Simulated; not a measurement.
# Zr3SiW: from a guess to a relaxed structure, part 2 of 3

The task: take a trial cell of Zr3SiW to zero force and stress.

DFT PBE, scalar-relativistic, plane waves, PAW.

**3. Rough relaxation on the coarse mesh**

Contents of input.yaml:

```yaml
crystal:
  lattice:
    - [4.78900435, 0.0, 0.0]
    - [0.0, 4.78900435, 0.0]
    - [0.0, 0.0, 4.24448019]
  atoms:
    - { symbol: Zr, position: [0.0, 0.5, 0.5] }
    - { symbol: Zr, position: [0.5, 0.0, 0.5] }
    - { symbol: Zr, position: [0.5, 0.5, 0.0] }
    - { symbol: Si, position: [0.0, 0.0, 0.0] }
    - { symbol: W, position: [0.5, 0.5, 0.5] }
basis:
  ecutwfc: 420
kpoints:
  mp_grid: { grid: [4, 4, 4] }
hamiltonian:
  xc: pbe
scf:
  occupations: { method: gaussian, width: 0.1 }
  lower_state_search: "off"
output:
  forces: true
  stress: true
  eigenvalues: true
relax:
  adjacent_minimum: "off"
  f_tol: 0.04
  max_steps: 70
  cell: { stress_tol: 0.4 }
```

Run with:

```
$ dft run input.yaml --threads 1 --pin off --max-ram 2560MiB --backend cpu --events-out ev --progress --plain --runs-dir out
```

Output:

```text
Warning: RAYON_NUM_THREADS=1 ignored (pool sized by the plan → 1); use --threads N
Engine: dft, x86_64-unknown-linux-gnu
Pseudopotentials: kind: paw
Pseudopotential: Zr, paw, valence charge 12, recommended cutoff 420 eV (normal), Zr.paw
Pseudopotential: Si, paw, valence charge 4, recommended cutoff 420 eV (normal), Si.paw
Pseudopotential: W, paw, valence charge 14, recommended cutoff 420 eV (normal), W.paw
Functional definition: PBE
  parameter kappa = 0.804
  parameter beta = 0.06672455060314922
  exchange = pbe_x(kappa = kappa, mu = beta*pi^2/3)
  correlation = pbe_c(beta = beta)
Crystal: 5 atoms, lattice volume = 97.345 Å³
Basis set: ecut = 420 eV, 1899 PW (Γ), exchange–correlation on 72×72×60 points (8 copies of the dense FFT grid, shifted against one another)
Bands: 33, of which v1, the nominal top of the filled ones, is band 27 counted from 1 (26 counted from 0)
Symmetry: 16 space group operations
Space group: P4/mmm (ITA 123), of the structure as read, at distance tolerance 4.6e-5 Å
k-points: 18 of 64
Non-local potential: Zr, projectors of the file, l = 0: 3, l = 1: 2, l = 2: 2, l = 3: 2
Non-local potential: Si, projectors of the file, l = 0: 2, l = 1: 2, l = 2: 2
Non-local potential: W, projectors of the file, l = 0: 3, l = 1: 2, l = 2: 2, l = 3: 1
PAW form: soft (Blöchl's): semilocal exchange-correlation on the pseudo side does not see the compensation charge
PAW one-centre angular grid: Zr, 590 points (default); XC on 64 Gauss nodes
PAW one-centre angular grid: Si, 110 points (default); XC on 64 Gauss nodes
PAW one-centre angular grid: W, 590 points (default); XC on 64 Gauss nodes
Initial density: superposition of atomic densities (neutral atoms: chi_scale 0, normalization atom), corrected by the library's trained network
Initial wavefunctions: pseudopotential atomic-orbital guess
Functional: x = pbe(κ = 0.804, μ = 0.2195149727645171), c = pbe(β = 0.06672455060314922)
SCF iter   1: F=—  HF=-23564.279030 eV  |F-HF|=—  |Δ(HF+E_count)|=         —  Δρ=1.73e-2  dr2=5.80e-1  ethr=1.77e-3  ⟨swp⟩=5.2  Hψ=2297  notcnv=0
preconditioner: auto → Kerker (q_TF=auto, 2.473 Å⁻¹)  [metal: Δε(μ)=0.101 eV  Ē_g=4.558 eV  σ=0.100 eV  W_gap=0.49  n_scr=26 (ndim 8)  ℏωp=17.7 eV  f_vac=0.000  D(μ)=4.47/eV (n_scr^D=30)]
SCF iter   2: F=—  HF=-23564.170608 eV  |F-HF|=—  |Δ(HF+E_count)|=   1.08e-1  Δρ=5.61e-3  dr2=4.68e-2  ethr=1.07e-3  ⟨swp⟩=2.0  Hψ=961  notcnv=0  defer=12
SCF iter   3: F=—  HF=-23564.165940 eV  |F-HF|=—  |Δ(HF+E_count)|=   4.67e-3  Δρ=2.38e-3  dr2=6.34e-3  ethr=8.66e-5  ⟨swp⟩=2.0  Hψ=714  notcnv=0  defer=13
SCF iter   4: F=—  HF=-23564.165343 eV  |F-HF|=—  |Δ(HF+E_count)|=   5.96e-4  Δρ=4.70e-4  dr2=3.19e-4  ethr=1.17e-5  ⟨swp⟩=2.0  Hψ=764  notcnv=0  defer=13
SCF iter   5: F=—  HF=-23564.165318 eV  |F-HF|=—  |Δ(HF+E_count)|=   2.51e-5  Δρ=1.82e-4  dr2=5.34e-5  ethr=5.91e-7  ⟨swp⟩=2.0  Hψ=788  notcnv=0  defer=13
SCF iter   6: F=—  HF=-23564.165333 eV  |F-HF|=—  |Δ(HF+E_count)|=   1.47e-5  Δρ=5.18e-5  dr2=3.72e-6  ethr=9.89e-8  ⟨swp⟩=2.1  Hψ=795  notcnv=0  defer=15
SCF iter   7: F=—  HF=-23564.165333 eV  |F-HF|=—  |Δ(HF+E_count)|=   4.54e-7  Δρ=1.07e-5  dr2=1.50e-7  ethr=6.89e-9  ⟨swp⟩=2.0  Hψ=784  notcnv=0  defer=15
SCF iter   8: F=-23564.165333 eV  HF=-23564.165333 eV  |F-HF|=2.96e-9  |Δ(HF+E_count)|=   7.99e-9  Δρ=2.29e-6  dr2=7.41e-9  ethr=1.85e-10  ⟨swp⟩=8.5  Hψ=2206  notcnv=0
SCF 1 converged in 8 iterations: F = -23564.165333 eV  dr2 = 7.41e-9
relax step   1: F+E_penalty+E_count = -23564.16533260 eV  Δ(F+E_penalty+E_count) = +0.000e0 eV  max|allowed force component| = 2.668e-29 eV/Å  Δτ_max = 0.0000 Å  P = +38.883 GPa  Ω = 97.345 Å³  (8 SCF iters, dr2 threshold 1.00e-7 eV, accepted)
Crystal: 5 atoms, lattice volume = 105.694 Å³
Basis set: ecut = 420 eV, 2075 PW (Γ), exchange–correlation on 72×72×60 points (8 copies of the dense FFT grid, shifted against one another)
Initial density: handed on by an earlier stage of this run
Initial wavefunctions: those handed on with the density
iter 1 solved again at ethr=1.21e-3 eV; its pass at ethr=3.10e-3 eV (dr2=6.54e-1 eV) is discarded
SCF iter   1: F=—  HF=-23566.226786 eV  |F-HF|=—  |Δ(HF+E_count)|=         —  Δρ=1.30e-2  dr2=6.66e-1  ethr=1.21e-3  ⟨swp⟩=1.0  Hψ=3070  notcnv=0
preconditioner: auto → Kerker (q_TF=auto, 2.439 Å⁻¹)  [metal: Δε(μ)=0.015 eV  Ē_g=4.270 eV  σ=0.100 eV  W_gap=0.09  n_scr=26 (ndim 8)  ℏωp=16.9 eV  f_vac=0.000  D(μ)=5.71/eV (n_scr^D=56)]
SCF iter   2: F=—  HF=-23566.127417 eV  |F-HF|=—  |Δ(HF+E_count)|=   9.94e-2  Δρ=5.53e-3  dr2=8.98e-2  ethr=1.21e-3  ⟨swp⟩=2.1  Hψ=838  notcnv=0
SCF iter   3: F=—  HF=-23566.109355 eV  |F-HF|=—  |Δ(HF+E_count)|=   1.81e-2  Δρ=2.05e-3  dr2=6.64e-3  ethr=1.66e-4  ⟨swp⟩=1.4  Hψ=744  notcnv=0
SCF iter   4: F=—  HF=-23566.108071 eV  |F-HF|=—  |Δ(HF+E_count)|=   1.28e-3  Δρ=6.19e-4  dr2=3.84e-4  ethr=1.23e-5  ⟨swp⟩=1.9  Hψ=780  notcnv=0
SCF iter   5: F=—  HF=-23566.108118 eV  |F-HF|=—  |Δ(HF+E_count)|=   4.76e-5  Δρ=2.14e-4  dr2=6.10e-5  ethr=7.12e-7  ⟨swp⟩=2.1  Hψ=989  notcnv=0
SCF iter   6: F=—  HF=-23566.108116 eV  |F-HF|=—  |Δ(HF+E_count)|=   2.59e-6  Δρ=4.95e-5  dr2=2.80e-6  ethr=1.13e-7  ⟨swp⟩=2.2  Hψ=784  notcnv=0
SCF iter   7: F=-23566.108116 eV  HF=-23566.108116 eV  |F-HF|=1.29e-8  |Δ(HF+E_count)|=   1.40e-7  Δρ=8.14e-6  dr2=5.68e-8  ethr=9.26e-10  ⟨swp⟩=8.1  Hψ=2655  notcnv=0
SCF 2 converged in 7 iterations: F = -23566.108116 eV  dr2 = 5.68e-8
relax step   2: F+E_penalty+E_count = -23566.10811560 eV  Δ(F+E_penalty+E_count) = -1.943e0 eV  max|allowed force component| = 1.635e-28 eV/Å  Δτ_max = 0.0000 Å  P = +21.183 GPa  Ω = 105.694 Å³  energy of the carried Pulay correction = -2.935e-3 eV  (7 SCF iters, dr2 threshold 5.00e-7 eV, accepted)
Crystal: 5 atoms, lattice volume = 116.169 Å³
Basis set: ecut = 420 eV, 2307 PW (Γ), exchange–correlation on 72×72×60 points (8 copies of the dense FFT grid, shifted against one another)
iter 1 solved again at ethr=1.06e-3 eV; its pass at ethr=3.10e-3 eV (dr2=5.72e-1 eV) is discarded
SCF iter   1: F=—  HF=-23567.251650 eV  |F-HF|=—  |Δ(HF+E_count)|=         —  Δρ=1.11e-2  dr2=5.76e-1  ethr=1.06e-3  ⟨swp⟩=1.0  Hψ=3035  notcnv=0
preconditioner: auto → Kerker (q_TF=auto, 2.401 Å⁻¹)  [metal: Δε(μ)=0.009 eV  Ē_g=3.931 eV  σ=0.100 eV  W_gap=0.05  n_scr=26 (ndim 8)  ℏωp=16.2 eV  f_vac=0.000  D(μ)=5.18/eV (n_scr^D=40)]
SCF iter   2: F=—  HF=-23567.171331 eV  |F-HF|=—  |Δ(HF+E_count)|=   8.03e-2  Δρ=4.97e-3  dr2=7.29e-2  ethr=1.06e-3  ⟨swp⟩=2.1  Hψ=829  notcnv=0
SCF iter   3: F=—  HF=-23567.156362 eV  |F-HF|=—  |Δ(HF+E_count)|=   1.50e-2  Δρ=2.10e-3  dr2=1.17e-2  ethr=1.35e-4  ⟨swp⟩=1.3  Hψ=751  notcnv=0  defer=1
SCF iter   4: F=—  HF=-23567.154081 eV  |F-HF|=—  |Δ(HF+E_count)|=   2.28e-3  Δρ=7.41e-4  dr2=6.81e-4  ethr=2.17e-5  ⟨swp⟩=2.0  Hψ=746  notcnv=0  defer=1
SCF iter   5: F=—  HF=-23567.154007 eV  |F-HF|=—  |Δ(HF+E_count)|=   7.40e-5  Δρ=2.59e-4  dr2=1.21e-4  ethr=1.26e-6  ⟨swp⟩=2.0  Hψ=986  notcnv=0  defer=1
SCF iter   6: F=—  HF=-23567.154110 eV  |F-HF|=—  |Δ(HF+E_count)|=   1.03e-4  Δρ=6.22e-5  dr2=5.90e-6  ethr=2.25e-7  ⟨swp⟩=2.1  Hψ=756  notcnv=0  defer=1
SCF iter   7: F=-23567.154109 eV  HF=-23567.154109 eV  |F-HF|=7.47e-9  |Δ(HF+E_count)|=   5.41e-7  Δρ=1.16e-5  dr2=1.42e-7  ethr=9.26e-10  ⟨swp⟩=6.9  Hψ=2781  notcnv=0
SCF 3 converged in 7 iterations: F = -23567.154109 eV  dr2 = 1.42e-7
relax step   3: F+E_penalty+E_count = -23567.15410949 eV  Δ(F+E_penalty+E_count) = -1.046e0 eV  max|allowed force component| = 7.336e-30 eV/Å  Δτ_max = 0.0000 Å  P = +7.734 GPa  Ω = 116.169 Å³  energy of the carried Pulay correction = -6.273e-3 eV  (7 SCF iters, dr2 threshold 5.00e-7 eV, accepted)
Crystal: 5 atoms, lattice volume = 123.112 Å³
Basis set: ecut = 420 eV, 2397 PW (Γ), exchange–correlation on 72×72×60 points (8 copies of the dense FFT grid, shifted against one another)
iter 1 solved again at ethr=3.25e-4 eV; its pass at ethr=3.10e-3 eV (dr2=1.76e-1 eV) is discarded
SCF iter   1: F=—  HF=-23567.413044 eV  |F-HF|=—  |Δ(HF+E_count)|=         —  Δρ=5.83e-3  dr2=1.75e-1  ethr=3.25e-4  ⟨swp⟩=1.0  Hψ=3459  notcnv=0
preconditioner: auto → Kerker (q_TF=auto, 2.378 Å⁻¹)  [metal: Δε(μ)=0.011 eV  Ē_g=3.729 eV  σ=0.100 eV  W_gap=0.06  n_scr=26 (ndim 8)  ℏωp=15.7 eV  f_vac=0.000  D(μ)=5.73/eV (n_scr^D=48)]
SCF iter   2: F=—  HF=-23567.389653 eV  |F-HF|=—  |Δ(HF+E_count)|=   2.34e-2  Δρ=2.66e-3  dr2=2.14e-2  ethr=3.25e-4  ⟨swp⟩=1.9  Hψ=731  notcnv=0
SCF iter   3: F=—  HF=-23567.385285 eV  |F-HF|=—  |Δ(HF+E_count)|=   4.37e-3  Δρ=1.17e-3  dr2=4.74e-3  ethr=3.97e-5  ⟨swp⟩=2.0  Hψ=711  notcnv=0
SCF iter   4: F=—  HF=-23567.384351 eV  |F-HF|=—  |Δ(HF+E_count)|=   9.33e-4  Δρ=4.23e-4  dr2=2.54e-4  ethr=8.78e-6  ⟨swp⟩=2.0  Hψ=760  notcnv=0
SCF iter   5: F=—  HF=-23567.384360 eV  |F-HF|=—  |Δ(HF+E_count)|=   8.68e-6  Δρ=1.50e-4  dr2=4.77e-5  ethr=4.70e-7  ⟨swp⟩=2.1  Hψ=971  notcnv=0
SCF iter   6: F=—  HF=-23567.384355 eV  |F-HF|=—  |Δ(HF+E_count)|=   4.32e-6  Δρ=3.97e-5  dr2=2.41e-6  ethr=8.83e-8  ⟨swp⟩=2.0  Hψ=738  notcnv=0
SCF iter   7: F=-23567.384355 eV  HF=-23567.384355 eV  |F-HF|=2.21e-8  |Δ(HF+E_count)|=   1.85e-7  Δρ=7.11e-6  dr2=7.81e-8  ethr=9.26e-10  ⟨swp⟩=6.5  Hψ=2340  notcnv=0
SCF 4 converged in 7 iterations: F = -23567.384355 eV  dr2 = 7.81e-8
relax step   4: F+E_penalty+E_count = -23567.38435523 eV  Δ(F+E_penalty+E_count) = -2.302e-1 eV  max|allowed force component| = 7.672e-30 eV/Å  Δτ_max = 0.0000 Å  P = +1.709 GPa  Ω = 123.112 Å³  energy of the carried Pulay correction = -8.316e-3 eV  (7 SCF iters, dr2 threshold 5.00e-7 eV, accepted)
Crystal: 5 atoms, lattice volume = 125.271 Å³
Basis set: ecut = 420 eV, 2445 PW (Γ), exchange–correlation on 72×72×60 points (8 copies of the dense FFT grid, shifted against one another)
iter 1 solved again at ethr=1.01e-4 eV; its pass at ethr=3.10e-3 eV (dr2=5.45e-2 eV) is discarded
SCF iter   1: F=—  HF=-23567.421813 eV  |F-HF|=—  |Δ(HF+E_count)|=         —  Δρ=3.62e-3  dr2=5.46e-2  ethr=1.01e-4  ⟨swp⟩=1.0  Hψ=3333  notcnv=0
preconditioner: auto → Kerker (q_TF=auto, 2.371 Å⁻¹)  [metal: Δε(μ)=0.018 eV  Ē_g=3.663 eV  σ=0.100 eV  W_gap=0.10  n_scr=26 (ndim 8)  ℏωp=15.6 eV  f_vac=0.000  D(μ)=6.02/eV (n_scr^D=56)]
SCF iter   2: F=—  HF=-23567.414295 eV  |F-HF|=—  |Δ(HF+E_count)|=   7.52e-3  Δρ=1.43e-3  dr2=4.17e-3  ethr=1.01e-4  ⟨swp⟩=2.0  Hψ=728  notcnv=0
SCF iter   3: F=—  HF=-23567.413384 eV  |F-HF|=—  |Δ(HF+E_count)|=   9.11e-4  Δρ=6.66e-4  dr2=9.58e-4  ethr=7.73e-6  ⟨swp⟩=1.9  Hψ=666  notcnv=0
SCF iter   4: F=—  HF=-23567.413173 eV  |F-HF|=—  |Δ(HF+E_count)|=   2.11e-4  Δρ=2.32e-4  dr2=1.01e-4  ethr=1.77e-6  ⟨swp⟩=2.1  Hψ=772  notcnv=0
SCF iter   5: F=—  HF=-23567.413117 eV  |F-HF|=—  |Δ(HF+E_count)|=   5.57e-5  Δρ=7.96e-5  dr2=8.76e-6  ethr=1.87e-7  ⟨swp⟩=2.0  Hψ=752  notcnv=0
SCF iter   6: F=—  HF=-23567.413117 eV  |F-HF|=—  |Δ(HF+E_count)|=   1.96e-7  Δρ=1.93e-5  dr2=6.17e-7  ethr=1.62e-8  ⟨swp⟩=2.0  Hψ=758  notcnv=0
SCF iter   7: F=-23567.413117 eV  HF=-23567.413117 eV  |F-HF|=7.19e-9  |Δ(HF+E_count)|=   1.95e-8  Δρ=3.39e-6  dr2=2.16e-8  ethr=9.26e-10  ⟨swp⟩=5.3  Hψ=2120  notcnv=0
SCF 5 converged in 7 iterations: F = -23567.413117 eV  dr2 = 2.16e-8
relax step   5: F+E_penalty+E_count = -23567.41311712 eV  Δ(F+E_penalty+E_count) = -2.876e-2 eV  max|allowed force component| = 1.388e-29 eV/Å  Δτ_max = 0.0000 Å  P = -0.049 GPa  Ω = 125.271 Å³  energy of the carried Pulay correction = -8.967e-3 eV  (7 SCF iters, dr2 threshold 5.00e-7 eV, accepted)
Basis set: ecut = 420 eV, 2445 PW (Γ), exchange–correlation on 72×72×72 points (8 copies of the dense FFT grid, shifted against one another)
Initial wavefunctions: pseudopotential atomic-orbital guess (no wavefunctions were taken with the density)
iter 1 solved again at ethr=3.33e-8 eV; its pass at ethr=3.10e-3 eV (dr2=1.80e-5 eV) is discarded
SCF iter   1: F=—  HF=-23567.426751 eV  |F-HF|=—  |Δ(HF+E_count)|=         —  Δρ=3.49e-4  dr2=1.60e-5  ethr=3.33e-8  ⟨swp⟩=3.3  Hψ=4254  notcnv=0
preconditioner: auto → Kerker (q_TF=auto, 2.371 Å⁻¹)  [metal: Δε(μ)=0.032 eV  Ē_g=3.669 eV  σ=0.100 eV  W_gap=0.17  n_scr=26 (ndim 8)  ℏωp=15.6 eV  f_vac=0.000  D(μ)=5.89/eV (n_scr^D=56)]
SCF iter   2: F=—  HF=-23567.426893 eV  |F-HF|=—  |Δ(HF+E_count)|=   1.42e-4  Δρ=1.86e-4  dr2=4.18e-6  ethr=2.97e-8  ⟨swp⟩=2.2  Hψ=753  notcnv=0
SCF iter   3: F=—  HF=-23567.426942 eV  |F-HF|=—  |Δ(HF+E_count)|=   4.92e-5  Δρ=1.97e-5  dr2=8.68e-7  ethr=7.74e-9  ⟨swp⟩=3.0  Hψ=1147  notcnv=0
SCF iter   4: F=—  HF=-23567.426942 eV  |F-HF|=—  |Δ(HF+E_count)|=   1.30e-8  Δρ=4.62e-6  dr2=1.75e-8  ethr=1.61e-9  ⟨swp⟩=1.9  Hψ=735  notcnv=0
SCF iter   5: F=-23567.426942 eV  HF=-23567.426942 eV  |F-HF|=2.20e-9  |Δ(HF+E_count)|=   2.46e-8  Δρ=9.42e-7  dr2=2.98e-9  ethr=5.93e-12  ⟨swp⟩=5.4  Hψ=2310  notcnv=0
SCF 6 converged in 5 iterations: F = -23567.426942 eV  dr2 = 2.98e-9
relax step   6: F+E_penalty+E_count = -23567.42694216 eV  Δ(F+E_penalty+E_count) = -1.383e-2 eV  max|allowed force component| = 1.262e-29 eV/Å  Δτ_max = 0.0000 Å  P = +0.039 GPa  Ω = 125.271 Å³  stress off target by 3.57e-1 GPa  SCF on the basis re-selected at this cell (its energy is not comparable with the rows above)  (5 SCF iters)
basis re-selected at this cell: Δ(F+E_penalty+E_count) = -1.383e-2 eV, ΔP = +0.087 GPa vs the last step (what re-selecting the basis moved, of the pressure what is left beyond the Pulay correction that the steps carried, after the strain that the cell walked since its last selection, with what the two solves' SCF thresholds leave and, on support functions, any second-order correction that the steps lacked; it is no measure of the basis error at this ecutwfc). The dense FFT grid was sized anew with the basis: this SCF ran on 36×36×36 points, the steps before it on 36×36×30, so part of this shift can come from that change (see relax.cell in the input reference). This SCF's stress stands 3.57e-1 GPa from its target on what of the cell is left free (relax.cell.stress_tol is 4.00e-1 GPa) and its largest allowed force component is 1.26e-29 eV/Å (relax.f_tol is 4.00e-2 eV/Å): within both
SCF converged after 5 iterations
Free energy (F): -23567.426942 eV
Harris-Foulkes:  -23567.426942 eV  (|F-HF|=2.20e-9)
Internal energy: -23567.397513 eV  (E = F + TS)
E sigma→0 (E₀):  -23567.412228 eV
Entropy (-TS):   -0.029429 eV (-5.886 meV/atom)
Fermi energy:    11.034032 eV
--- Per-component energies (eV) ---
  E_band       = -608.343358
  E_kinetic    = 1488.006237
  E_local      = -4305.714560  (includes V_loc(G=0)·N_el)
  E_nonlocal   = 274.020956
  E_hartree    = 1579.473756
  E_xc         = -802.890352
  E_vxc        = -852.991437  (∫ρ·V_xc dr)
  E_paw        = -17939.207862  (= ΣΔE_a)
  E_vpaw       = -370.610053  (= ΣTr[D̂ρ^β])
  E_aug_tail   = 0.000019  (compensation charges beyond the density's cutoff)
  E_ewald      = -3861.085707
  E_smearing   = -0.029429  (= −TS)
  E_closure    = 0.000000  (closes the sum)
  Σ components = -23567.426942   (vs F -23567.426942, Δ=0.00e0)
--- Forces (eV/Å), atoms counted from 1 ---
  atom   1  Zr     0.00000000     0.00000000     0.00000000
  atom   2  Zr     0.00000000    -0.00000000     0.00000000
  atom   3  Zr    -0.00000000     0.00000000     0.00000000
  atom   4  Si     0.00000000     0.00000000     0.00000000
  atom   5  W      0.00000000     0.00000000     0.00000000
  max |Σ_I F_I| component: 1.58e-29 eV/Å
--- Stress (GPa, compression-positive) ---
       -0.120669       0.000000       0.000000
        0.000000      -0.120669       0.000000
        0.000000       0.000000       0.357355
  P = ⅓ Tr σ = 0.0387 GPa (0.387 kbar)
--- Band table (eV; the first three rows and the last of 18) ---
  k-point 0: bands = ["-61.7565", "-38.0282", "-38.0082", "-37.8036", "-26.5619", "-26.3247", "-26.3247", "-16.1149", "-16.0876", "-16.0876", "-16.0722", "-15.9175", "-15.9175", "-15.8001", "-15.8001", "-15.6715", "3.6181", "6.6896", "7.2968", "7.2968", "7.5124", "7.9511", "8.1009", "10.0107", "10.0223", "10.4773", "10.4773", "10.7208", "11.8343", "12.5090", "12.5090", "12.7512", "14.6595"]
  k-point 1: bands = ["-61.7563", "-38.0276", "-38.0082", "-37.8167", "-26.4703", "-26.3238", "-26.3238", "-16.1176", "-16.0850", "-16.0850", "-16.0744", "-15.9050", "-15.9050", "-15.8900", "-15.8222", "-15.8222", "3.9190", "6.7276", "7.5849", "7.6843", "7.6843", "8.1622", "8.8866", "9.0666", "10.3265", "10.3265", "10.4059", "11.1135", "12.4431", "12.5291", "12.5301", "12.5301", "13.9003"]
  k-point 2: bands = ["-61.7562", "-38.0270", "-38.0081", "-37.8298", "-26.3764", "-26.3230", "-26.3230", "-16.1216", "-16.1055", "-16.0824", "-16.0824", "-16.0766", "-15.8692", "-15.8692", "-15.8677", "-15.8677", "4.3248", "6.3562", "7.6626", "8.1509", "8.1509", "8.2175", "8.6216", "10.8001", "10.8001", "11.0347", "11.0347", "11.0752", "11.1516", "11.4348", "12.1543", "12.6624", "13.0183"]
  k-point 17: bands = ["-61.7560", "-38.0295", "-38.0295", "-37.8297", "-26.3748", "-26.2172", "-26.2172", "-16.3070", "-16.1757", "-16.1479", "-16.1479", "-16.0692", "-16.0359", "-15.9795", "-15.8173", "-15.8173", "4.4875", "8.9292", "8.9483", "8.9483", "9.0226", "9.0226", "9.0648", "10.4794", "11.3802", "11.4782", "11.4782", "11.5175", "11.5656", "11.5656", "11.8743", "12.1310", "12.3224"]
--- Relaxed structure (5 steps of the walk, 5 accepted, 1 SCFs on fresh bases) ---
  F+E_penalty+E_count = -23567.42694216 eV   max|allowed force component| = 1.262e-29 eV/Å   (the final SCF, on the basis selected at the relaxed cell)
  cell:  # Å, volume = 125.2706 Å³
    - [5.065617865591926, 8.019994131229456e-34, 0.0]
    - [-2.405998239368837e-33, 5.065617865591926, 0.0]
    - [0.0, 0.0, 4.881849089265902]
  atoms:
    - { symbol: Zr, position: [1.8135340515227148e-35, 0.5, 0.5] }
    - { symbol: Zr, position: [0.5, -2.55952678193631e-35, 0.5] }
    - { symbol: Zr, position: [0.5, 0.5, 0.0] }
    - { symbol: Si, position: [1.8213886735855028e-35, 1.3992027377104739e-35, 0.0] }
    - { symbol: W, position: [0.5, 0.5, 0.5] }
```

Run time: 13 s. Hardware: 1 thread of Intel Xeon 6975P-C (Granite Rapids), shared host; peak memory 0.46 GiB.

The steps of the relaxation:

| step | E - E(step 1) (eV/cell) | largest force component (eV/Å) | pressure (GPa) | volume (Å³) |
| --- | --- | --- | --- | --- |
| 1 | 0.0000 | 0.0000 | 38.88 | 97.35 |
| 2 | -1.9428 | 0.0000 | 21.18 | 105.69 |
| 3 | -2.9888 | 0.0000 | 7.73 | 116.17 |
| 4 | -3.2190 | 0.0000 | 1.71 | 123.11 |
| 5 | -3.2478 | 0.0000 | -0.05 | 125.27 |
| 6 | -3.2616 | 0.0000 | 0.04 | 125.27 |

Step 1 is the start. Step 6 repeats the geometry before it on a plane-wave basis chosen anew for that cell, so its energy need not be comparable with the rows above.

|  | before | after | change |
| --- | --- | --- | --- |
| a (Å) | 4.789 | 5.066 | +5.8 % |
| b (Å) | 4.789 | 5.066 | +5.8 % |
| c (Å) | 4.244 | 4.882 | +15.0 % |
| volume (Å³/atom) | 19.47 | 25.05 | +28.7 % |
| shortest distance (Å) | 2.122 | 2.441 | +15.0 % |
| space group (0.01 Å) | P4/mmm | P4/mmm | same |

Forces and stress were held to the start's 16 operations: a distortion of lower symmetry was not tested.

**4. Spin check on a coarse mesh**

Contents of input.yaml:

```yaml
crystal:
  lattice:
    - [5.0656178656, 0.0, 0.0]
    - [0.0, 5.0656178656, 0.0]
    - [0.0, 0.0, 4.8818490893]
  atoms:
    - { symbol: Zr, position: [0.0, 0.5, 0.5], spin: 1.0 }
    - { symbol: Zr, position: [0.5, 0.0, 0.5], spin: 1.0 }
    - { symbol: Zr, position: [0.5, 0.5, 0.0], spin: 1.0 }
    - { symbol: Si, position: [0.0, 0.0, 0.0] }
    - { symbol: W, position: [0.5, 0.5, 0.5] }
basis:
  ecutwfc: 420
kpoints:
  mp_grid: { grid: [4, 4, 4] }
hamiltonian:
  xc: pbe
scf:
  occupations: { method: gaussian, width: 0.1 }
  lower_state_search: "off"
output:
  forces: true
  stress: true
  eigenvalues: true
  populations: true
magnetization:
  spin_polarized: true
```

Run with:

```
$ dft run input.yaml --threads 1 --pin off --max-ram 2560MiB --backend cpu --events-out ev --progress --plain --runs-dir out
```

Output, shortened:

```text
[...]
SCF converged after 17 iterations
Magnetization: 0.0000 μB (27.0000 up, 27.0000 down)
Absolute magnetization: 0.0000 μB (∫|ρ↑−ρ↓|, with the PAW one-centre terms)
Spin contamination: 0.0000 ħ² per cell (⟨S²⟩ above its minimum at these occupations)
[...]
        0.000000      -0.120606       0.000000
        0.000000       0.000000       0.357330
  P = ⅓ Tr σ = 0.0387 GPa (0.387 kbar)
--- Band table (eV; the first three rows and the last of 36) ---
[...]
--- Löwdin populations: 5 sites ---
  site symbol       q [e]    m [muB]
     0     Zr     11.6217     0.0000
     1     Zr     11.6217     0.0000
     2     Zr     11.7505     0.0000
     3     Si      4.6354    -0.0000
     4      W     14.1108    -0.0000
  spilling = 0.004811 (of n_electrons = 54.000000)
```

Wall time 8.5 s (1 thread of Intel Xeon 6975P-C (Granite Rapids), shared host); peak memory 0.5 GiB.

By site:

```csv
atom,Löwdin electrons
Zr1,11.62
Zr2,11.62
Zr3,11.75
Si4,4.64
W5,14.11
```

The Löwdin counts miss 0.26 of the 54 electrons, which the atomic orbitals do not span, so they are no charges.

The same cell is solved with trial moments on Zr. The largest site moment that stays is 0.00 μB and the cell's total 0.00 μB. The workflow keeps spin only above 0.25 μB on a site, so the next run goes without spin.

[end of part 2 of 3]
